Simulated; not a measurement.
# Zr2As: one candidate structure, part 3 of 3

Aim: relax Zr2As from this start, ThCu2 type (P6/mmm, No. 191), and see where it ends.

DFT PBE, scalar-relativistic, plane waves, PAW.

**4. Full relaxation**

input.yaml reads:

```yaml
crystal:
  lattice:
    - [4.888961665, 0.0, 0.0]
    - [-2.4444808325, 4.233965, 0.0]
    - [0.0, 0.0, 2.9610526623]
  atoms:
    - { symbol: Zr, position: [0.3333333333, 0.6666666667, 0.5] }
    - { symbol: Zr, position: [0.6666666667, 0.3333333333, 0.5] }
    - { symbol: As, position: [0.0, 0.0, 0.0] }
basis:
  ecutwfc: 420
kpoints:
  mp_grid: { grid: [12, 12, 16] }
hamiltonian:
  xc: pbe
scf:
  occupations: { method: gaussian, width: 0.1 }
output:
  forces: true
  stress: true
  eigenvalues: true
  write_density: true
  write_potential: true
  elf: true
  volumetric_format: npy
relax:
  adjacent_minimum: "off"
  f_tol: 0.01
  max_steps: 80
  cell: { stress_tol: 0.05 }
```

Run with:

```bash
$ dft run input.yaml --threads 1 --pin off --max-ram 2560MiB --backend cpu --events-out ev --progress --plain --runs-dir out
```

What it wrote:

```text
Warning: RAYON_NUM_THREADS=1 ignored (pool sized by the plan → 1); use --threads N
Engine: dft, aarch64-unknown-linux-gnu
Pseudopotentials: kind: paw
Pseudopotential: Zr, paw, valence charge 12, recommended cutoff 420 eV (normal), Zr.paw
Pseudopotential: As, paw, valence charge 15, recommended cutoff 420 eV (normal), As.paw
Functional definition: PBE
  parameter kappa = 0.804
  parameter beta = 0.06672455060314922
  exchange = pbe_x(kappa = kappa, mu = beta*pi^2/3)
  correlation = pbe_c(beta = beta)
Crystal: 3 atoms, lattice volume = 61.293 Å³
Basis set: ecut = 420 eV, 1191 PW (Γ), exchange–correlation on 72×72×40 points (8 copies of the dense FFT grid, shifted against one another)
Bands: 24, of which v1, the nominal top of the filled ones, is band 20 counted from 1 (19 counted from 0)
Symmetry: 24 space group operations
Space group: P6/mmm (ITA 191), of the structure as read, at distance tolerance 3.9e-5 Å
k-points: 171 of 2304
Non-local potential: Zr, projectors of the file, l = 0: 3, l = 1: 2, l = 2: 2, l = 3: 2
Non-local potential: As, projectors of the file, l = 0: 2, l = 1: 2, l = 2: 3, l = 3: 1
PAW form: soft (Blöchl's): semilocal exchange-correlation on the pseudo side does not see the compensation charge
PAW one-centre angular grid: Zr, 590 points (default); XC on 64 Gauss nodes
PAW one-centre angular grid: As, 590 points (default); XC on 64 Gauss nodes
Initial density: superposition of atomic densities (neutral atoms: chi_scale 0, normalization atom), corrected by the library's trained network
Initial wavefunctions: pseudopotential atomic-orbital guess
Functional: x = pbe(κ = 0.804, μ = 0.2195149727645171), c = pbe(β = 0.06672455060314922)
SCF iter   1: F=—  HF=-13223.394426 eV  |F-HF|=—  |Δ(HF+E_count)|=         —  Δρ=4.57e-3  dr2=1.52e-2  ethr=1.77e-3  ⟨swp⟩=4.9  Hψ=14814  notcnv=0
preconditioner: auto → none  [metal: Δε(μ)=0.007 eV  Ē_g=5.245 eV  σ=0.100 eV  W_gap=0.04  n_scr=8 (ndim 8)  ℏωp=17.1 eV  f_vac=0.000  D(μ)=3.65/eV (n_scr^D=32)  sad-step TF]
SCF iter   2: F=—  HF=-13223.393971 eV  |F-HF|=—  |Δ(HF+E_count)|=   4.55e-4  Δρ=2.81e-3  dr2=6.74e-3  ethr=3.89e-5  ⟨swp⟩=1.1  Hψ=5488  notcnv=0
SCF iter   3: F=—  HF=-13223.393491 eV  |F-HF|=—  |Δ(HF+E_count)|=   4.80e-4  Δρ=5.66e-4  dr2=4.01e-4  ethr=1.73e-5  ⟨swp⟩=2.0  Hψ=5167  notcnv=0  defer=2
SCF iter   4: F=—  HF=-13223.393329 eV  |F-HF|=—  |Δ(HF+E_count)|=   1.62e-4  Δρ=1.75e-4  dr2=1.00e-5  ethr=1.03e-6  ⟨swp⟩=2.0  Hψ=7034  notcnv=0  defer=2
SCF iter   5: F=—  HF=-13223.393359 eV  |F-HF|=—  |Δ(HF+E_count)|=   3.03e-5  Δρ=3.60e-5  dr2=6.68e-7  ethr=2.57e-8  ⟨swp⟩=2.3  Hψ=7507  notcnv=0  defer=2
SCF iter   6: F=-13223.393359 eV  HF=-13223.393359 eV  |F-HF|=1.22e-8  |Δ(HF+E_count)|=   2.73e-8  Δρ=8.87e-6  dr2=3.44e-8  ethr=2.56e-10  ⟨swp⟩=8.9  Hψ=28388  notcnv=0
SCF 1 converged in 6 iterations: F = -13223.393359 eV  dr2 = 3.44e-8
relax step   1: F+E_penalty+E_count = -13223.39335932 eV  Δ(F+E_penalty+E_count) = +0.000e0 eV  max|allowed force component| = 7.401e-17 eV/Å  Δτ_max = 0.0000 Å  P = -0.436 GPa  Ω = 61.293 Å³  (6 SCF iters, dr2 threshold 1.00e-7 eV, accepted)
Crystal: 3 atoms, lattice volume = 60.547 Å³
Basis set: ecut = 420 eV, 1179 PW (Γ), exchange–correlation on 72×72×40 points (8 copies of the dense FFT grid, shifted against one another)
Initial density: handed on by an earlier stage of this run
Initial wavefunctions: those handed on with the density
iter 1 solved again at ethr=1.06e-4 eV; its pass at ethr=3.10e-3 eV (dr2=4.14e-2 eV) is discarded
SCF iter   1: F=—  HF=-13223.414760 eV  |F-HF|=—  |Δ(HF+E_count)|=         —  Δρ=5.80e-3  dr2=4.20e-2  ethr=1.06e-4  ⟨swp⟩=1.0  Hψ=23252  notcnv=0
preconditioner: auto → none  [metal: Δε(μ)=0.007 eV  Ē_g=5.311 eV  σ=0.100 eV  W_gap=0.04  n_scr=8 (ndim 8)  ℏωp=17.2 eV  f_vac=0.000  D(μ)=3.25/eV (n_scr^D=32)]
SCF iter   2: F=—  HF=-13223.403220 eV  |F-HF|=—  |Δ(HF+E_count)|=   1.15e-2  Δρ=1.41e-3  dr2=5.00e-4  ethr=1.06e-4  ⟨swp⟩=2.0  Hψ=5037  notcnv=0
SCF iter   3: F=—  HF=-13223.403204 eV  |F-HF|=—  |Δ(HF+E_count)|=   1.66e-5  Δρ=6.20e-4  dr2=8.05e-5  ethr=1.28e-6  ⟨swp⟩=2.2  Hψ=6674  notcnv=0
SCF iter   4: F=—  HF=-13223.403228 eV  |F-HF|=—  |Δ(HF+E_count)|=   2.42e-5  Δρ=9.92e-5  dr2=3.64e-6  ethr=2.06e-7  ⟨swp⟩=2.1  Hψ=7001  notcnv=0
iter 5 did not close the SCF: its close was put off for the readings that it lacked (scf_convergence_deferred on its scf_iter line)
SCF iter   5: F=-13223.403228 eV  HF=-13223.403227 eV  |F-HF|=1.18e-7  |Δ(HF+E_count)|=   5.10e-7  Δρ=2.33e-5  dr2=1.37e-7  ethr=9.33e-9  ⟨swp⟩=2.0  Hψ=6992  notcnv=0
SCF iter   6: F=-13223.403228 eV  HF=-13223.403228 eV  |F-HF|=2.38e-9  |Δ(HF+E_count)|=   1.30e-7  Δρ=2.18e-6  dr2=2.24e-9  ethr=3.51e-10  ⟨swp⟩=6.1  Hψ=28115  notcnv=0
SCF 2 converged in 6 iterations: F = -13223.403228 eV  dr2 = 2.24e-9
relax step   2: F+E_penalty+E_count = -13223.40322760 eV  Δ(F+E_penalty+E_count) = -9.868e-3 eV  max|allowed force component| = 6.476e-17 eV/Å  Δτ_max = 0.0000 Å  P = +0.852 GPa  Ω = 60.547 Å³  energy of the carried Pulay correction = +1.097e-4 eV  (6 SCF iters, dr2 threshold 3.00e-7 eV, accepted)
Crystal: 3 atoms, lattice volume = 61.279 Å³
iter 1 solved again at ethr=2.08e-5 eV; its pass at ethr=3.10e-3 eV (dr2=8.10e-3 eV) is discarded
SCF iter   1: F=—  HF=-13223.407551 eV  |F-HF|=—  |Δ(HF+E_count)|=         —  Δρ=2.10e-3  dr2=8.06e-3  ethr=2.08e-5  ⟨swp⟩=1.6  Hψ=22286  notcnv=0
preconditioner: auto → none  [metal: Δε(μ)=0.002 eV  Ē_g=5.297 eV  σ=0.100 eV  W_gap=0.01  n_scr=8 (ndim 8)  ℏωp=17.1 eV  f_vac=0.000  D(μ)=3.47/eV (n_scr^D=32)]
SCF iter   2: F=—  HF=-13223.405645 eV  |F-HF|=—  |Δ(HF+E_count)|=   1.91e-3  Δρ=4.16e-4  dr2=5.07e-5  ethr=2.07e-5  ⟨swp⟩=2.0  Hψ=4911  notcnv=0
SCF iter   3: F=—  HF=-13223.405648 eV  |F-HF|=—  |Δ(HF+E_count)|=   3.42e-6  Δρ=1.88e-4  dr2=1.02e-5  ethr=1.30e-7  ⟨swp⟩=2.0  Hψ=6897  notcnv=0
SCF iter   4: F=—  HF=-13223.405650 eV  |F-HF|=—  |Δ(HF+E_count)|=   1.98e-6  Δρ=5.47e-5  dr2=7.30e-7  ethr=2.62e-8  ⟨swp⟩=2.0  Hψ=6820  notcnv=0
iter 5 did not close the SCF: its close was put off for the readings that it lacked (scf_convergence_deferred on its scf_iter line)
SCF iter   5: F=-13223.405651 eV  HF=-13223.405651 eV  |F-HF|=1.65e-8  |Δ(HF+E_count)|=   4.26e-7  Δρ=8.28e-6  dr2=1.94e-8  ethr=1.87e-9  ⟨swp⟩=2.0  Hψ=6988  notcnv=0
SCF iter   6: F=-13223.405651 eV  HF=-13223.405651 eV  |F-HF|=1.53e-9  |Δ(HF+E_count)|=   1.82e-8  Δρ=2.54e-6  dr2=1.34e-9  ethr=4.99e-11  ⟨swp⟩=5.1  Hψ=23534  notcnv=0
the search or the solves at the SCF's close seem to have found levels that the self-consistency loop had missed (the run counts 1). By its estimate they hold under 1e-12 electrons; where the run keeps them, the occupations were computed again with them
SCF 3 converged in 6 iterations: F = -13223.405651 eV  dr2 = 1.34e-9
relax step   3: F+E_penalty+E_count = -13223.40565071 eV  Δ(F+E_penalty+E_count) = -2.423e-3 eV  max|allowed force component| = 7.479e-17 eV/Å  Δτ_max = 0.0000 Å  P = -0.243 GPa  Ω = 61.279 Å³  energy of the carried Pulay correction = +1.530e-7 eV  (6 SCF iters, dr2 threshold 3.00e-7 eV, accepted)
Crystal: 3 atoms, lattice volume = 61.103 Å³
iter 1 solved again at ethr=7.47e-7 eV; its pass at ethr=3.10e-3 eV (dr2=2.92e-4 eV) is discarded
SCF iter   1: F=—  HF=-13223.405873 eV  |F-HF|=—  |Δ(HF+E_count)|=         —  Δρ=3.78e-4  dr2=2.89e-4  ethr=7.47e-7  ⟨swp⟩=2.0  Hψ=18956  notcnv=0
preconditioner: auto → none  [metal: Δε(μ)=0.007 eV  Ē_g=5.287 eV  σ=0.100 eV  W_gap=0.04  n_scr=8 (ndim 8)  ℏωp=17.1 eV  f_vac=0.000  D(μ)=3.45/eV (n_scr^D=32)]
SCF iter   2: F=—  HF=-13223.405810 eV  |F-HF|=—  |Δ(HF+E_count)|=   6.35e-5  Δρ=6.31e-5  dr2=2.02e-6  ethr=7.40e-7  ⟨swp⟩=2.0  Hψ=4892  notcnv=0
SCF iter   3: F=—  HF=-13223.405821 eV  |F-HF|=—  |Δ(HF+E_count)|=   1.20e-5  Δρ=2.81e-5  dr2=2.99e-7  ethr=5.17e-9  ⟨swp⟩=2.0  Hψ=6958  notcnv=0
iter 4 did not close the SCF: its close was put off for the readings that it lacked (scf_convergence_deferred on its scf_iter line)
SCF iter   4: F=-13223.405822 eV  HF=-13223.405822 eV  |F-HF|=1.94e-8  |Δ(HF+E_count)|=   4.13e-8  Δρ=1.07e-5  dr2=2.89e-8  ethr=7.66e-10  ⟨swp⟩=2.7  Hψ=7335  notcnv=0
iter 5 did not close the SCF: its close was put off for the readings that it lacked (scf_convergence_deferred on its scf_iter line)
SCF iter   5: F=-13223.405822 eV  HF=-13223.405822 eV  |F-HF|=1.87e-10  |Δ(HF+E_count)|=   2.14e-8  Δρ=1.27e-6  dr2=5.21e-10  ethr=7.41e-11  ⟨swp⟩=3.0  Hψ=7886  notcnv=0
SCF iter   6: F=-13223.405822 eV  HF=-13223.405822 eV  |F-HF|=2.18e-11  |Δ(HF+E_count)|=  3.24e-10  Δρ=3.47e-7  dr2=2.49e-11  ethr=1.34e-12  ⟨swp⟩=3.9  Hψ=20513  notcnv=0
SCF 4 converged in 6 iterations: F = -13223.405822 eV  dr2 = 2.49e-11
relax step   4: F+E_penalty+E_count = -13223.40582155 eV  Δ(F+E_penalty+E_count) = -1.708e-4 eV  max|allowed force component| = 4.626e-17 eV/Å  Δτ_max = 0.0000 Å  P = -0.009 GPa  Ω = 61.103 Å³  energy of the carried Pulay correction = +2.639e-5 eV  (6 SCF iters, dr2 threshold 2.49e-7 eV, accepted)
Initial wavefunctions: pseudopotential atomic-orbital guess (no wavefunctions were taken with the density)
iter 1 solved again at ethr=2.92e-8 eV; its pass at ethr=3.10e-3 eV (dr2=1.14e-5 eV) is discarded
SCF iter   1: F=—  HF=-13223.405796 eV  |F-HF|=—  |Δ(HF+E_count)|=         —  Δρ=2.70e-5  dr2=3.68e-8  ethr=2.92e-8  ⟨swp⟩=3.1  Hψ=27581  notcnv=0
preconditioner: auto → none  [metal: Δε(μ)=0.005 eV  Ē_g=5.293 eV  σ=0.100 eV  W_gap=0.03  n_scr=8 (ndim 8)  ℏωp=17.1 eV  f_vac=0.000  D(μ)=3.45/eV (n_scr^D=32)]
SCF iter   2: F=—  HF=-13223.405809 eV  |F-HF|=—  |Δ(HF+E_count)|=   1.27e-5  Δρ=1.32e-5  dr2=7.73e-9  ethr=9.45e-11  ⟨swp⟩=3.0  Hψ=7738  notcnv=0
SCF iter   3: F=—  HF=-13223.405809 eV  |F-HF|=—  |Δ(HF+E_count)|=   1.46e-7  Δρ=1.67e-6  dr2=5.12e-10  ethr=1.98e-11  ⟨swp⟩=2.1  Hψ=6027  notcnv=0
iter 4 did not close the SCF: its close was put off for the readings that it lacked (scf_convergence_deferred on its scf_iter line)
SCF iter   4: F=-13223.405809 eV  HF=-13223.405809 eV  |F-HF|=9.46e-11  |Δ(HF+E_count)|=   1.97e-9  Δρ=3.99e-7  dr2=1.84e-11  ethr=1.31e-12  ⟨swp⟩=2.0  Hψ=7074  notcnv=0
iter 5 did not close the SCF: its close was put off for the readings that it lacked (scf_convergence_deferred on its scf_iter line)
SCF iter   5: F=-13223.405809 eV  HF=-13223.405809 eV  |F-HF|=0.00e0  |Δ(HF+E_count)|=  9.46e-11  Δρ=7.20e-8  dr2=1.02e-12  ethr=1.00e-12  ⟨swp⟩=1.0  Hψ=4104  notcnv=0
iter 6 did not close the SCF: its close was put off for the readings that it lacked (scf_convergence_deferred on its scf_iter line)
SCF iter   6: F=-13223.405809 eV  HF=-13223.405809 eV  |F-HF|=0.00e0  |Δ(HF+E_count)|=  1.82e-12  Δρ=1.05e-8  dr2=4.91e-14  ethr=1.00e-12  ⟨swp⟩=1.0  Hψ=4104  notcnv=0
iter 7 did not close the SCF: its close was put off for the readings that it lacked (scf_convergence_deferred on its scf_iter line)
SCF iter   7: F=-13223.405809 eV  HF=-13223.405809 eV  |F-HF|=1.82e-12  |Δ(HF+E_count)|=  3.64e-12  Δρ=3.33e-9  dr2=1.73e-15  ethr=1.00e-12  ⟨swp⟩=1.0  Hψ=4104  notcnv=0
SCF iter   8: F=-13223.405809 eV  HF=-13223.405809 eV  |F-HF|=3.64e-12  |Δ(HF+E_count)|=  5.46e-12  Δρ=7.69e-10  dr2=9.36e-17  ethr=1.00e-12  ⟨swp⟩=2.2  Hψ=12289  notcnv=0
SCF 5 converged in 8 iterations: F = -13223.405809 eV  dr2 = 9.36e-17
relax step   5: F+E_penalty+E_count = -13223.40580869 eV  Δ(F+E_penalty+E_count) = +1.286e-5 eV  max|allowed force component| = 1.850e-17 eV/Å  Δτ_max = 0.0000 Å  P = -0.009 GPa  Ω = 61.103 Å³  stress off target by 1.72e-2 GPa  SCF on the basis re-selected at this cell (its energy is not comparable with the rows above)  (8 SCF iters)
basis re-selected at this cell: Δ(F+E_penalty+E_count) = +1.286e-5 eV, ΔP = +0.000 GPa vs the last step (what re-selecting the basis moved, of the pressure what is left beyond the Pulay correction that the steps carried, after the strain that the cell walked since its last selection, with what the two solves' SCF thresholds leave and, on support functions, any second-order correction that the steps lacked; it is no measure of the basis error at this ecutwfc). This SCF's stress stands 1.72e-2 GPa from its target on what of the cell is left free (relax.cell.stress_tol is 5.00e-2 GPa) and its largest allowed force component is 1.85e-17 eV/Å (relax.f_tol is 1.00e-2 eV/Å): within both
SCF converged after 8 iterations
Free energy (F): -13223.405809 eV
Harris-Foulkes:  -13223.405809 eV  (|F-HF|=3.64e-12)
Internal energy: -13223.388547 eV  (E = F + TS)
E sigma→0 (E₀):  -13223.397178 eV
Entropy (-TS):   -0.017262 eV (-5.754 meV/atom)
Fermi energy:    14.923599 eV
--- Per-component energies (eV) ---
  E_band       = -345.116676
  E_kinetic    = 773.612096
  E_local      = -2708.696566  (includes V_loc(G=0)·N_el)
  E_nonlocal   = -506.179396
  E_hartree    = 1245.028784
  E_xc         = -403.459356
  E_vxc        = -462.605388  (∫ρ·V_xc dr)
  E_paw        = -7745.099465  (= ΣΔE_a)
  E_vpaw       = 68.694950  (= ΣTr[D̂ρ^β])
  E_aug_tail   = 0.000059  (compensation charges beyond the density's cutoff)
  E_ewald      = -3878.594703
  E_smearing   = -0.017262  (= −TS)
  E_closure    = 0.000000  (closes the sum)
  Σ components = -13223.405809   (vs F -13223.405809, Δ=0.00e0)
--- Forces (eV/Å), atoms counted from 1 ---
  atom   1  Zr     0.00000000     0.00000000     0.00000000
  atom   2  Zr    -0.00000000    -0.00000000     0.00000000
  atom   3  As     0.00000000    -0.00000000     0.00000000
  max |Σ_I F_I| component: 1.39e-17 eV/Å
--- Stress (GPa, compression-positive) ---
       -0.005148      -0.000000       0.000000
        0.000000      -0.005148       0.000000
        0.000000       0.000000      -0.017189
  P = ⅓ Tr σ = -0.0092 GPa (-0.092 kbar)
--- Band table (eV; the first three rows and the last of 171) ---
  k-point 0: bands = ["-33.8622", "-33.5881", "-21.4518", "-21.4030", "-21.4030", "-21.3528", "-21.3528", "-12.3404", "-12.3404", "-11.4085", "-11.4085", "-11.3074", "-11.0987", "2.2821", "10.6040", "10.6040", "12.2038", "14.1652", "14.4900", "15.1738", "15.1738", "17.7678", "17.7678", "18.4656"]
  k-point 1: bands = ["-33.8567", "-33.5829", "-21.4500", "-21.4036", "-21.4036", "-21.3527", "-21.3527", "-12.3341", "-12.3341", "-11.4036", "-11.4036", "-11.3588", "-11.1445", "2.3481", "10.6525", "10.6525", "12.3660", "14.3541", "14.4513", "15.1132", "15.1132", "17.3816", "17.3816", "17.9989"]
  k-point 2: bands = ["-33.8409", "-33.5681", "-21.4449", "-21.4052", "-21.4052", "-21.3525", "-21.3525", "-12.3160", "-12.3160", "-11.5033", "-11.3894", "-11.3894", "-11.2735", "2.5441", "10.7960", "10.7960", "12.8217", "14.2576", "14.8853", "14.8853", "14.9097", "16.8282", "16.8282", "17.1038"]
  k-point 170: bands = ["-33.5830", "-33.5830", "-21.4175", "-21.4175", "-21.4048", "-21.3511", "-21.3511", "-12.3840", "-12.3840", "-12.2952", "-11.7283", "-11.7283", "-11.1396", "4.8806", "9.4600", "11.4153", "11.4153", "13.4106", "14.9465", "14.9465", "15.3542", "17.0849", "17.0849", "17.2478"]
--- Relaxed structure (4 steps of the walk, 4 accepted, 1 SCFs on fresh bases) ---
  F+E_penalty+E_count = -13223.40580869 eV   max|allowed force component| = 1.850e-17 eV/Å   (the final SCF, on the basis selected at the relaxed cell)
  cell:  # Å, volume = 61.1034 Å³
    - [4.928509992329732, 0.0, 0.0]
    - [-2.464254996164866, 4.268214856162997, 0.0]
    - [0.0, 0.0, 2.904715974644209]
  atoms:
    - { symbol: Zr, position: [0.3333333333333333, 0.6666666666666666, 0.5] }
    - { symbol: Zr, position: [0.6666666666666666, 0.3333333333333333, 0.5] }
    - { symbol: As, position: [2.9268472369657183e-35, -8.213042646057951e-36, 0.0] }
```

It took 81 s on 1 thread of Arm Neoverse V1, shared host; peak memory 0.5 GiB.

The steps of the relaxation:

| step | energy from step 1 (eV/cell) | largest force component (eV/Å) | pressure (GPa) | volume (Å³) |
| --- | --- | --- | --- | --- |
| 1 | 0.0000 | 0.0000 | -0.44 | 61.29 |
| 2 | -0.0099 | 0.0000 | 0.85 | 60.55 |
| 3 | -0.0123 | 0.0000 | -0.24 | 61.28 |
| 4 | -0.0125 | 0.0000 | -0.01 | 61.10 |
| 5 | -0.0125 | 0.0000 | -0.01 | 61.10 |

Step 1 is the start. Step 5 repeats the geometry before it on a plane-wave basis chosen anew for that cell, so its energy need not be comparable with the rows above.

|  | before | after | change |
| --- | --- | --- | --- |
| a (Å) | 4.889 | 4.929 | +0.8 % |
| b (Å) | 4.889 | 4.929 | +0.8 % |
| c (Å) | 2.961 | 2.905 | -1.9 % |
| volume (Å³/atom) | 20.43 | 20.37 | -0.3 % |
| shortest distance (Å) | 2.823 | 2.845 | +0.8 % |
| space group (0.01 Å) | P6/mmm | P6/mmm | same |

Forces and stress were held to the start's 24 operations: a distortion of lower symmetry was not tested.

Density in a lattice plane of the grid's cell (edges 4.93 and 4.93 Å, at 0.500 of the third edge), which holds Zr.

Ten even steps from ' ' (0.14 e/Å³) to '@' (4.06 e/Å³):
```
                                                
                  ........                      
              ..::------::..                    
            ..--**####**==::                    
          ::++%%@@@@@@%%++::                    
        ::++%%@@%%@@@@%%==..                    
      ..--##@@%%%%@@@@**::                      
      ::++%%@@@@@@@@**--..                      
      ::==##%%%%##++::..          ........      
      ..--==++==--..          ..--==++==--..    
        ........          ..::++##%%%%##==::    
                        ..--**@@@@@@@@%%++::    
                        ::**@@@@%%%%@@##--..    
                      ..==%%@@@@%%@@%%++::      
                      ::++%%@@@@@@%%++::        
                      ::==**####**--..          
                      ..::------::..            
                        ........                
                                                
                                                
```
Columns run along the first of these edges and rows up along the second, over one cell in 24 and 20 even steps from the bottom left corner. Atoms in the plane (fractional): Zr at (0.33, 0.67), Zr at (0.67, 0.33).

ELF in the same plane.

Ten even steps from '0' (0.14) to '9' (0.80):
```
322221111111111111122223
222110001334321001122222
221100136788741000122222
221001599999962001122222
210026997689962001211111
210169951279951011100011
211489720389631111000001
112599756897311110000001
112699999963111124554211
112589997521112579998521
111245542111136999999621
110000001111379865799521
210000011113698302798411
211000111015997215996101
211111210026998679962001
222222110026999999510012
222222100014788763100112
222222110012343310001122
332222111111111111112222
332222222211111222222223
```
Columns run along the first of these edges and rows up along the second, over one cell in 24 and 20 even steps from the bottom left corner. Atoms in the plane (fractional): Zr at (0.33, 0.67), Zr at (0.67, 0.33).

Both are smooth fields of the valence electrons: close to the nuclei they are not physical.

The highest ELF values outside the cores: 0.65 in the shell around As, 0.9 Å from As; 0.60 between the atoms, 2.0 Å from Zr.

**5. Changing settings: ecutwfc 25.7 Ry**

input.yaml reads:

```yaml
crystal:
  lattice:
    - [4.9285099923, 0.0, 0.0]
    - [-2.4642549962, 4.2682148562, 0.0]
    - [0.0, 0.0, 2.9047159746]
  atoms:
    - { symbol: Zr, position: [0.3333333333, 0.6666666667, 0.5] }
    - { symbol: Zr, position: [0.6666666667, 0.3333333333, 0.5] }
    - { symbol: As, position: [0.0, 0.0, 0.0] }
basis:
  ecutwfc: "25.7 Ry"
kpoints:
  mp_grid: { grid: [12, 12, 16] }
hamiltonian:
  xc: pbe
scf:
  occupations: { method: gaussian, width: 0.1 }
output:
  forces: true
  eigenvalues: true
  stress: true
```

Run with:

```bash
$ dft run input.yaml --threads 1 --pin off --max-ram 2560MiB --backend cpu --events-out ev --progress --plain --runs-dir out
```

What it wrote, cut to the lines that bear on the results:

```text
Warning: basis.ecutwfc = 349.6663132609458 eV is below the records' recommended 420 eV, and the density's cutoff is lower with it unless basis.ecutrho_ratio is high enough to keep the records' density cutoff: compare with a run at a higher cutoff
Warning: RAYON_NUM_THREADS=1 ignored (pool sized by the plan → 1); use --threads N
[...]
[... 4 set-up lines as earlier in the session ...]
[...]
Free energy (F): -13223.398313 eV
[...]
E sigma→0 (E₀):  -13223.389680 eV
Entropy (-TS):   -0.017267 eV (-5.756 meV/atom)
Fermi energy:    14.924099 eV
[...]
--- Forces (eV/Å), atoms counted from 1 ---
  atom   1  Zr    -0.00000000    -0.00000000    -0.00000000
  atom   2  Zr     0.00000000     0.00000000     0.00000000
  atom   3  As     0.00000000    -0.00000000    -0.00000000
[...]
--- Stress (GPa, compression-positive) ---
        0.027792      -0.000000      -0.000000
       -0.000000       0.027792      -0.000000
       -0.000000      -0.000000       0.003367
  P = ⅓ Tr σ = 0.0197 GPa (0.197 kbar)
--- Band table (eV; the first three rows and the last of 171) ---
[... band rows left out ...]
[...]
```

Wall time 10 s (1 thread of Arm Neoverse V1, shared host); peak memory 0.43 GiB.

| run | ending | energy change | pressure (GPa) | gap (eV) | force (eV/Å) | cycles | time |
| --- | --- | --- | --- | --- | --- | --- | --- |
| step 4 | converged | 0 | 0.0 | 0.00 | 0.00 | - | 81 s |
| variant | converged | +2.5 meV/atom | 0.0 | 0.00 | 0.00 | 6 | 10 s |

Changing the cutoff moves the energy by +2.5 meV/atom. The lower cutoff gives the higher energy: the smaller basis describes the state less well. The log warns that the cutoff is under what these potentials recommend, so the shift is basis error.

**6. Results**

What follows sums up all 3 parts. Changes of volume or cell count from the first structure of part 1.

Formation energies count from the elements, computed with the same settings in runs not shown here.

```
                          quantity                                                                       value
                              cell  a = 4.929 Å, b = 4.929 Å, c = 2.905 Å, α = 90.00°, β = 90.00°, γ = 120.00°
                       space group                                                            P6/mmm (No. 191)
                            volume                                                               20.37 Å³/atom
                   gap on the mesh                                                                none (metal)
formation energy from the elements                                                              +0.136 eV/atom
```

What this shows: The space group stayed P6/mmm, and from the first guess the volume went from 17.24 to 20.37 Å³/atom. The formation energy of +0.14 eV/atom is positive, so the elements lie lower than this structure; another structure of the compound can lie lower.
